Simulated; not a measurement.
# SrNi2As2: relaxation and properties, part 3 of 4

This session takes SrNi2As2 and sets out to find the equilibrium cell and see whether it has a gap, which orbitals make up the states near it and how charge is shared.

DFT LDA, scalar-relativistic, plane waves, PAW.

## 4. Full relaxation

input.yaml

```yaml
crystal:
  lattice:
    - [-2.0326496774, 2.0326496774, 4.9940441491]
    - [2.0326496774, -2.0326496774, 4.9940441491]
    - [2.0326496774, 2.0326496774, -4.9940441491]
  atoms:
    - { symbol: Sr, position: [0.0, 0.0, 0.0] }
    - { symbol: Ni, position: [0.25, 0.75, 0.5] }
    - { symbol: Ni, position: [0.75, 0.25, 0.5] }
    - { symbol: As, position: [0.6365122634, 0.6365122634, 0.0] }
    - { symbol: As, position: [0.3634877366, 0.3634877366, 0.0] }
basis:
  ecutwfc: 420
kpoints:
  mp_grid: { grid: [12, 12, 12] }
hamiltonian:
  xc: lda
scf:
  occupations: { method: gaussian, width: 0.1 }
output:
  forces: true
  stress: true
  eigenvalues: true
relax:
  adjacent_minimum: "off"
  f_tol: 0.005
  max_steps: 80
  cell: { stress_tol: 0.05 }
```

Command:

```
$ dft run input.yaml --threads 2 --pin off --max-ram 5120MiB --backend cpu --events-out ev --progress --plain --runs-dir out
```

The log of the run:

```text
Warning: RAYON_NUM_THREADS=2 ignored (pool sized by the plan → 2); use --threads N
basis.fft_grid_basis auto: the FFT boxes are laid along the combinations [[1, 0, 1], [0, 1, 1], [0, 0, 1]] of the cell's own vectors, 4.065, 4.065 and 5.762 Å long. The dense box has 30×30×40 points. Along the cell's own vectors, as sized, it would have 40×40×40, 1.78 times as many. Of the 16 symmetry operations that the crystal satisfies within crystal.symmetry.tolerance (time reversal apart; of a slab, those that keep its plane) the dense box along the cell's own vectors carries 16, and the one as laid loses 12 of those. basis.fft_grid_basis: typed keeps the cell's own vectors: state it where this run's energies or levels are differenced outside the engine with another run's, or held beside a run that keeps those vectors.
Engine: dft, aarch64-unknown-linux-gnu
Pseudopotentials: kind: paw
Pseudopotential: Sr, paw, valence charge 10, recommended cutoff 420 eV (normal), Sr.paw
Pseudopotential: Ni, paw, valence charge 18, recommended cutoff 420 eV (normal), Ni.paw
Pseudopotential: As, paw, valence charge 15, recommended cutoff 420 eV (normal), As.paw
Functional definition: SPW92
  exchange = slater_x
  correlation = pw_c
Crystal: 5 atoms, lattice volume = 82.535 Å³
Basis set: ecut = 420 eV, 1637 PW (Γ), FFT grids on a1+a3, a2+a3, a3
Bands: 46, of which v1, the nominal top of the filled ones, is band 38 counted from 1 (37 counted from 0)
Symmetry: 16 space group operations
Space group: I4/mmm (ITA 139), of the structure as read, at distance tolerance 4.4e-5 Å
k-points: 163 of 1728
Non-local potential: Sr, projectors of the file, l = 0: 3, l = 1: 2, l = 2: 2
Non-local potential: Ni, projectors of the file, l = 0: 3, l = 1: 2, l = 2: 3, l = 3: 1
Non-local potential: As, projectors of the file, l = 0: 2, l = 1: 2, l = 2: 3, l = 3: 1
PAW form: soft (Blöchl's): semilocal exchange-correlation on the pseudo side does not see the compensation charge
PAW frozen core: Sr, regenerated for the run's functional, and the local potential with it (the file was generated under x = pbe(κ = 0.804, μ = 0.2195149727645171), c = pbe(β = 0.06672455060314922))
PAW frozen core: Ni, regenerated for the run's functional, and the local potential with it (the file was generated under x = pbe(κ = 0.804, μ = 0.2195149727645171), c = pbe(β = 0.06672455060314922))
PAW frozen core: As, regenerated for the run's functional, and the local potential with it (the file was generated under x = pbe(κ = 0.804, μ = 0.2195149727645171), c = pbe(β = 0.06672455060314922))
PAW one-centre angular grid: Sr, 110 points (default); XC on 64 Gauss nodes
PAW one-centre angular grid: Ni, 590 points (default); XC on 64 Gauss nodes
PAW one-centre angular grid: As, 590 points (default); XC on 64 Gauss nodes
Initial density: superposition of atomic densities (neutral atoms: chi_scale 0, normalization atom), corrected by the library's trained network
Initial wavefunctions: pseudopotential atomic-orbital guess
Functional: x = slater, c = lda
SCF iter   1: F=—  HF=-24542.129722 eV  |F-HF|=—  |Δ(HF+E_count)|=         —  Δρ=7.78e-3  dr2=2.63e-2  ethr=1.77e-3  ⟨swp⟩=6.7  Hψ=30727  notcnv=0  defer=89
preconditioner: auto → Kerker (q_TF=auto, 2.691 Å⁻¹)  [metal: Δε(μ)=0.007 eV  Ē_g=9.665 eV  σ=0.100 eV  W_gap=0.04  n_scr=32 (ndim 8)  ℏωp=25.2 eV  f_vac=0.000  D(μ)=2.61/eV (n_scr^D=14)]
SCF iter   2: F=—  HF=-24542.127383 eV  |F-HF|=—  |Δ(HF+E_count)|=   2.34e-3  Δρ=3.70e-3  dr2=5.70e-3  ethr=3.46e-5  ⟨swp⟩=2.0  Hψ=14382  notcnv=0  defer=121
SCF iter   3: F=—  HF=-24542.126199 eV  |F-HF|=—  |Δ(HF+E_count)|=   1.18e-3  Δρ=1.01e-3  dr2=1.44e-3  ethr=7.50e-6  ⟨swp⟩=2.0  Hψ=9139  notcnv=0  defer=121
SCF iter   4: F=—  HF=-24542.125998 eV  |F-HF|=—  |Δ(HF+E_count)|=   2.01e-4  Δρ=3.99e-4  dr2=2.43e-4  ethr=1.90e-6  ⟨swp⟩=1.6  Hψ=7309  notcnv=0  defer=121
SCF iter   5: F=—  HF=-24542.125943 eV  |F-HF|=—  |Δ(HF+E_count)|=   5.47e-5  Δρ=2.26e-4  dr2=6.46e-5  ethr=3.20e-7  ⟨swp⟩=2.0  Hψ=9331  notcnv=0  defer=121
SCF iter   6: F=—  HF=-24542.125936 eV  |F-HF|=—  |Δ(HF+E_count)|=   7.08e-6  Δρ=6.94e-5  dr2=8.37e-6  ethr=8.50e-8  ⟨swp⟩=2.5  Hψ=12088  notcnv=0  defer=121
SCF iter   7: F=—  HF=-24542.125935 eV  |F-HF|=—  |Δ(HF+E_count)|=   1.55e-6  Δρ=2.35e-5  dr2=9.55e-7  ethr=1.10e-8  ⟨swp⟩=2.6  Hψ=11386  notcnv=0  defer=121
SCF iter   8: F=-24542.125934 eV  HF=-24542.125934 eV  |F-HF|=7.13e-8  |Δ(HF+E_count)|=   3.33e-7  Δρ=6.74e-6  dr2=9.36e-8  ethr=1.32e-10  ⟨swp⟩=9.0  Hψ=39915  notcnv=0
SCF 1 converged in 8 iterations: F = -24542.125934 eV  dr2 = 9.36e-8
relax step   1: F+E_penalty+E_count = -24542.12593410 eV  Δ(F+E_penalty+E_count) = +0.000e0 eV  max|allowed force component| = 9.106e-2 eV/Å  Δτ_max = 0.0000 Å  P = +0.084 GPa  Ω = 82.535 Å³  (8 SCF iters, dr2 threshold 1.00e-7 eV, accepted)
Crystal: 5 atoms, lattice volume = 82.834 Å³
Initial density: handed on by an earlier stage of this run
Initial wavefunctions: those handed on with the density
iter 1 solved again at ethr=2.46e-7 eV; its pass at ethr=3.10e-3 eV (dr2=1.87e-4 eV) is discarded
SCF iter   1: F=—  HF=-24542.126902 eV  |F-HF|=—  |Δ(HF+E_count)|=         —  Δρ=6.37e-4  dr2=1.93e-4  ethr=2.46e-7  ⟨swp⟩=2.0  Hψ=32183  notcnv=0
preconditioner: auto → Kerker (q_TF=auto, 2.689 Å⁻¹)  [metal: Δε(μ)=0.006 eV  Ē_g=9.644 eV  σ=0.100 eV  W_gap=0.03  n_scr=32 (ndim 8)  ℏωp=25.2 eV  f_vac=0.000  D(μ)=2.60/eV (n_scr^D=14)]
SCF iter   2: F=—  HF=-24542.126863 eV  |F-HF|=—  |Δ(HF+E_count)|=   3.95e-5  Δρ=3.29e-4  dr2=6.68e-5  ethr=2.46e-7  ⟨swp⟩=1.0  Hψ=7499  notcnv=0
SCF iter   3: F=—  HF=-24542.126842 eV  |F-HF|=—  |Δ(HF+E_count)|=   2.03e-5  Δρ=6.02e-5  dr2=5.07e-6  ethr=8.80e-8  ⟨swp⟩=2.1  Hψ=10579  notcnv=0
SCF iter   4: F=—  HF=-24542.126841 eV  |F-HF|=—  |Δ(HF+E_count)|=   1.46e-6  Δρ=2.57e-5  dr2=1.12e-6  ethr=6.67e-9  ⟨swp⟩=2.0  Hψ=12320  notcnv=0
iter 5 did not close the SCF: its close was put off for the readings that it lacked (scf_convergence_deferred on its scf_iter line)
SCF iter   5: F=-24542.126840 eV  HF=-24542.126840 eV  |F-HF|=9.00e-8  |Δ(HF+E_count)|=   4.18e-7  Δρ=7.57e-6  dr2=1.09e-7  ethr=1.47e-9  ⟨swp⟩=2.0  Hψ=11851  notcnv=0
SCF iter   6: F=-24542.126840 eV  HF=-24542.126840 eV  |F-HF|=1.52e-8  |Δ(HF+E_count)|=   2.32e-8  Δρ=4.77e-6  dr2=1.22e-8  ethr=1.43e-10  ⟨swp⟩=2.6  Hψ=27017  notcnv=0
SCF 2 converged in 6 iterations: F = -24542.126840 eV  dr2 = 1.22e-8
relax step   2: F+E_penalty+E_count = -24542.12684031 eV  Δ(F+E_penalty+E_count) = -9.062e-4 eV  max|allowed force component| = 4.014e-2 eV/Å  Δτ_max = 0.0078 Å  P = -0.120 GPa  Ω = 82.834 Å³  energy of the carried Pulay correction = -8.483e-5 eV  (6 SCF iters, dr2 threshold 5.00e-7 eV, accepted)
Crystal: 5 atoms, lattice volume = 82.820 Å³
iter 1 solved again at ethr=5.92e-8 eV; its pass at ethr=3.10e-3 eV (dr2=4.50e-5 eV) is discarded
SCF iter   1: F=—  HF=-24542.127016 eV  |F-HF|=—  |Δ(HF+E_count)|=         —  Δρ=3.44e-4  dr2=4.56e-5  ethr=5.92e-8  ⟨swp⟩=2.0  Hψ=28004  notcnv=0
preconditioner: auto → Kerker (q_TF=auto, 2.689 Å⁻¹)  [metal: Δε(μ)=0.008 eV  Ē_g=9.645 eV  σ=0.100 eV  W_gap=0.05  n_scr=32 (ndim 8)  ℏωp=25.2 eV  f_vac=0.000  D(μ)=2.60/eV (n_scr^D=14)]
SCF iter   2: F=—  HF=-24542.127009 eV  |F-HF|=—  |Δ(HF+E_count)|=   7.43e-6  Δρ=1.53e-4  dr2=8.70e-6  ethr=5.92e-8  ⟨swp⟩=1.0  Hψ=7499  notcnv=0
SCF iter   3: F=—  HF=-24542.127007 eV  |F-HF|=—  |Δ(HF+E_count)|=   2.15e-6  Δρ=3.35e-5  dr2=6.31e-7  ethr=1.14e-8  ⟨swp⟩=2.4  Hψ=11808  notcnv=0
SCF iter   4: F=—  HF=-24542.127007 eV  |F-HF|=—  |Δ(HF+E_count)|=   8.83e-8  Δρ=1.09e-5  dr2=1.44e-7  ethr=8.30e-10  ⟨swp⟩=2.0  Hψ=12368  notcnv=0
iter 5 did not close the SCF: its close was put off for the readings that it lacked (scf_convergence_deferred on its scf_iter line)
SCF iter   5: F=-24542.127007 eV  HF=-24542.127007 eV  |F-HF|=2.07e-8  |Δ(HF+E_count)|=   2.68e-8  Δρ=3.45e-6  dr2=1.90e-8  ethr=1.89e-10  ⟨swp⟩=2.3  Hψ=12176  notcnv=0
SCF iter   6: F=-24542.127007 eV  HF=-24542.127007 eV  |F-HF|=2.43e-9  |Δ(HF+E_count)|=   5.22e-9  Δρ=1.62e-6  dr2=2.46e-9  ethr=2.50e-11  ⟨swp⟩=2.1  Hψ=26368  notcnv=0
SCF 3 converged in 6 iterations: F = -24542.127007 eV  dr2 = 2.46e-9
relax step   3: F+E_penalty+E_count = -24542.12700677 eV  Δ(F+E_penalty+E_count) = -1.665e-4 eV  max|allowed force component| = 9.474e-4 eV/Å  Δτ_max = 0.0040 Å  P = +0.016 GPa  Ω = 82.820 Å³  energy of the carried Pulay correction = -8.096e-5 eV  (6 SCF iters, dr2 threshold 1.01e-7 eV, accepted)
Initial wavefunctions: pseudopotential atomic-orbital guess (no wavefunctions were taken with the density)
iter 1 solved again at ethr=7.34e-6 eV; its pass at ethr=3.10e-3 eV (dr2=5.58e-3 eV) is discarded
SCF iter   1: F=—  HF=-24542.127079 eV  |F-HF|=—  |Δ(HF+E_count)|=         —  Δρ=9.45e-6  dr2=1.30e-7  ethr=7.34e-6  ⟨swp⟩=2.3  Hψ=45887  notcnv=0
eigensolver tolerance schedule: the retry pair's looser diagonalisation over-reported the residual by 43081.65 of it (diagonalisation noise at an unbounded share of the residual, at the tolerance the schedule requests for it); recorded, not acted on — ethr = c·dr2/N_el stays at c = 1.0e-1
SCF iter   2: F=—  HF=-24542.127086 eV  |F-HF|=—  |Δ(HF+E_count)|=   7.35e-6  Δρ=1.21e-5  dr2=6.17e-8  ethr=1.70e-10  ⟨swp⟩=4.0  Hψ=22331  notcnv=0
SCF iter   3: F=—  HF=-24542.127086 eV  |F-HF|=—  |Δ(HF+E_count)|=   3.02e-9  Δρ=3.93e-6  dr2=6.52e-9  ethr=8.12e-11  ⟨swp⟩=1.6  Hψ=7654  notcnv=0
SCF iter   4: F=—  HF=-24542.127086 eV  |F-HF|=—  |Δ(HF+E_count)|=  9.39e-10  Δρ=7.26e-7  dr2=3.75e-10  ethr=8.58e-12  ⟨swp⟩=1.1  Hψ=7515  notcnv=0
SCF iter   5: F=—  HF=-24542.127086 eV  |F-HF|=—  |Δ(HF+E_count)|=  3.64e-11  Δρ=2.05e-7  dr2=5.12e-11  ethr=1.00e-12  ⟨swp⟩=1.8  Hψ=8036  notcnv=0
SCF iter   6: F=-24542.127086 eV  HF=-24542.127086 eV  |F-HF|=2.18e-11  |Δ(HF+E_count)|=    0.00e0  Δρ=1.73e-7  dr2=2.80e-11  ethr=1.00e-12  ⟨swp⟩=5.6  Hψ=30001  notcnv=0
SCF 4 converged in 6 iterations: F = -24542.127086 eV  dr2 = 2.80e-11
relax step   4: F+E_penalty+E_count = -24542.12708635 eV  Δ(F+E_penalty+E_count) = -7.958e-5 eV  max|allowed force component| = 9.300e-4 eV/Å  Δτ_max = 0.0000 Å  P = +0.017 GPa  Ω = 82.820 Å³  stress off target by 3.17e-2 GPa  SCF on the basis re-selected at this cell (its energy is not comparable with the rows above)  (6 SCF iters)
basis re-selected at this cell: Δ(F+E_penalty+E_count) = -7.958e-5 eV, ΔP = +0.001 GPa vs the last step (what re-selecting the basis moved, of the pressure what is left beyond the Pulay correction that the steps carried, after the strain that the cell walked since its last selection, with what the two solves' SCF thresholds leave and, on support functions, any second-order correction that the steps lacked; it is no measure of the basis error at this ecutwfc). This SCF's stress stands 3.17e-2 GPa from its target on what of the cell is left free (relax.cell.stress_tol is 5.00e-2 GPa) and its largest allowed force component is 9.30e-4 eV/Å (relax.f_tol is 5.00e-3 eV/Å): within both
SCF converged after 6 iterations
Free energy (F): -24542.127086 eV
Harris-Foulkes:  -24542.127086 eV  (|F-HF|=2.18e-11)
Internal energy: -24542.114097 eV  (E = F + TS)
E sigma→0 (E₀):  -24542.120592 eV
Entropy (-TS):   -0.012989 eV (-2.598 meV/atom)
Fermi energy:    13.961904 eV
--- Per-component energies (eV) ---
  E_band       = -1118.146095
  E_kinetic    = 1033.038358
  E_local      = -13255.921031  (includes V_loc(G=0)·N_el)
  E_nonlocal   = 164.385695
  E_hartree    = 6073.778742
  E_xc         = -503.150890
  E_vxc        = -545.934950  (∫ρ·V_xc dr)
  E_paw        = -9242.165216  (= ΣΔE_a)
  E_vpaw       = -661.273066  (= ΣTr[D̂ρ^β])
  E_aug_tail   = 0.000867  (compensation charges beyond the density's cutoff)
  E_ewald      = -8817.393458
  E_core_change = 5.312836  (= ΣΔE_core)
  E_smearing   = -0.012989  (= −TS)
  E_closure    = 0.000000  (closes the sum)
  Σ components = -24542.127086   (vs F -24542.127086, Δ=0.00e0)
--- Forces (eV/Å), atoms counted from 1 ---
  atom   1  Sr    -0.00000000     0.00000000     0.00000000
  atom   2  Ni     0.00000000     0.00000000     0.00000000
  atom   3  Ni     0.00000000     0.00000000     0.00000000
  atom   4  As    -0.00000000    -0.00000000    -0.00093001
  atom   5  As     0.00000000     0.00000000     0.00093001
  max |Σ_I F_I| component: 1.39e-17 eV/Å
--- Stress (GPa, compression-positive) ---
        0.009357       0.000000      -0.000000
        0.000000       0.009357      -0.000000
       -0.000000       0.000000       0.031726
  P = ⅓ Tr σ = 0.0168 GPa (0.168 kbar)
--- Band table (eV; the first three rows and the last of 163) ---
  k-point 0: bands = ["-88.4236", "-88.4204", "-49.2852", "-49.2852", "-49.2822", "-49.2779", "-49.2631", "-49.2631", "-22.0100", "-21.9823", "-21.9823", "-21.9718", "-21.9718", "-21.9703", "-21.9150", "-21.9147", "-21.9039", "-21.8998", "-20.6823", "-2.8899", "-2.7953", "-2.7953", "0.5732", "3.4557", "7.7224", "10.1151", "10.1151", "10.5491", "10.5491", "10.7817", "11.0097", "12.1795", "12.3572", "12.4213", "12.5554", "12.5554", "13.0564", "14.4713", "15.0500", "15.0500", "16.9743", "17.0499", "17.2179", "18.6819", "19.6859", "20.2781"]
  k-point 1: bands = ["-88.4235", "-88.4205", "-49.2854", "-49.2836", "-49.2820", "-49.2780", "-49.2648", "-49.2630", "-22.0100", "-21.9827", "-21.9824", "-21.9720", "-21.9717", "-21.9702", "-21.9149", "-21.9146", "-21.9038", "-21.8999", "-20.6805", "-2.8833", "-2.8326", "-2.8097", "0.6952", "3.4226", "7.8127", "9.8992", "10.1279", "10.2813", "10.5846", "10.8634", "11.0679", "12.1500", "12.3479", "12.3631", "12.4315", "12.5120", "13.1632", "14.0600", "14.6033", "15.7156", "17.1590", "17.4725", "17.5115", "19.0828", "19.6375", "19.8099"]
  k-point 2: bands = ["-88.4232", "-88.4208", "-49.2859", "-49.2816", "-49.2792", "-49.2784", "-49.2693", "-49.2626", "-22.0100", "-21.9837", "-21.9825", "-21.9723", "-21.9715", "-21.9700", "-21.9144", "-21.9144", "-21.9037", "-21.9002", "-20.6755", "-2.9142", "-2.8664", "-2.8486", "1.0076", "3.3460", "7.9806", "9.5000", "9.6517", "10.1651", "10.6709", "11.0557", "11.1802", "12.1039", "12.2268", "12.2792", "12.2880", "12.3963", "13.2569", "13.6472", "14.0536", "16.8315", "17.1581", "17.8903", "18.6033", "18.7619", "19.4037", "19.7371"]
  k-point 162: bands = ["-88.4236", "-88.4204", "-49.2852", "-49.2852", "-49.2822", "-49.2779", "-49.2631", "-49.2631", "-22.0112", "-21.9846", "-21.9846", "-21.9695", "-21.9695", "-21.9692", "-21.9164", "-21.9134", "-21.9025", "-21.9011", "-20.6812", "-3.0157", "-2.7970", "-2.7970", "1.8116", "1.8344", "8.7109", "10.1665", "10.1665", "10.3352", "10.3352", "10.7724", "11.0289", "11.7199", "12.4243", "12.7463", "12.7463", "13.0564", "14.2475", "14.4892", "14.8128", "16.1229", "16.1238", "16.1238", "18.5754", "18.6697", "19.1946", "19.1946"]
--- Relaxed structure (3 steps of the walk, 3 accepted, 1 SCFs on fresh bases) ---
  F+E_penalty+E_count = -24542.12708635 eV   max|allowed force component| = 9.300e-4 eV/Å   (the final SCF, on the basis selected at the relaxed cell)
  cell:  # Å, volume = 82.8202 Å³
    - [-2.0354978567075186, 2.0354978567075186, 4.997297933514317]
    - [2.0354978567075186, -2.0354978567075186, 4.997297933514317]
    - [2.0354978567075186, 2.0354978567075186, -4.997297933514317]
  atoms:
    - { symbol: Sr, position: [1.6285108687049754e-36, -5.492523020814053e-35, -5.329671933943555e-35] }
    - { symbol: Ni, position: [0.25, 0.7499999999999999, 0.49999999999999994] }
    - { symbol: Ni, position: [0.7499999999999999, 0.25, 0.49999999999999994] }
    - { symbol: As, position: [0.6376987597993247, 0.6376987597993247, -2.0263022093239147e-35] }
    - { symbol: As, position: [0.36230124020067533, 0.36230124020067533, -9.82998593453773e-36] }
```

Wall time 74 s (2 threads of Arm Neoverse V2, shared host); peak memory 0.69 GiB.

Step by step:

```csv
step,energy from step 1 (eV/cell),largest force component (eV/Å),pressure (GPa),volume (Å³)
1,0.0000,0.0911,0.08,82.53
2,-0.0009,0.0401,-0.12,82.83
3,-0.0011,0.0009,0.02,82.82
4,-0.0012,0.0009,0.02,82.82
```

Step 1 is the start. Step 4 repeats the geometry before it on a plane-wave basis chosen anew for that cell, so its energy need not be comparable with the rows above.

Lengths and angles in the start's conventional setting:

|  | before | after | change |
| --- | --- | --- | --- |
| a (Å) | 4.065 | 4.071 | +0.1 % |
| b (Å) | 4.065 | 4.071 | +0.1 % |
| c (Å) | 9.988 | 9.995 | +0.1 % |
| volume (Å³/atom) | 16.51 | 16.56 | +0.3 % |
| shortest distance (Å) | 2.327 | 2.324 | -0.1 % |
| space group (0.01 Å) | I4/mmm | I4/mmm | same |

Forces and stress were held to the start's 16 operations: a distortion of lower symmetry was not tested.

(Continued in part 4 of 4.)
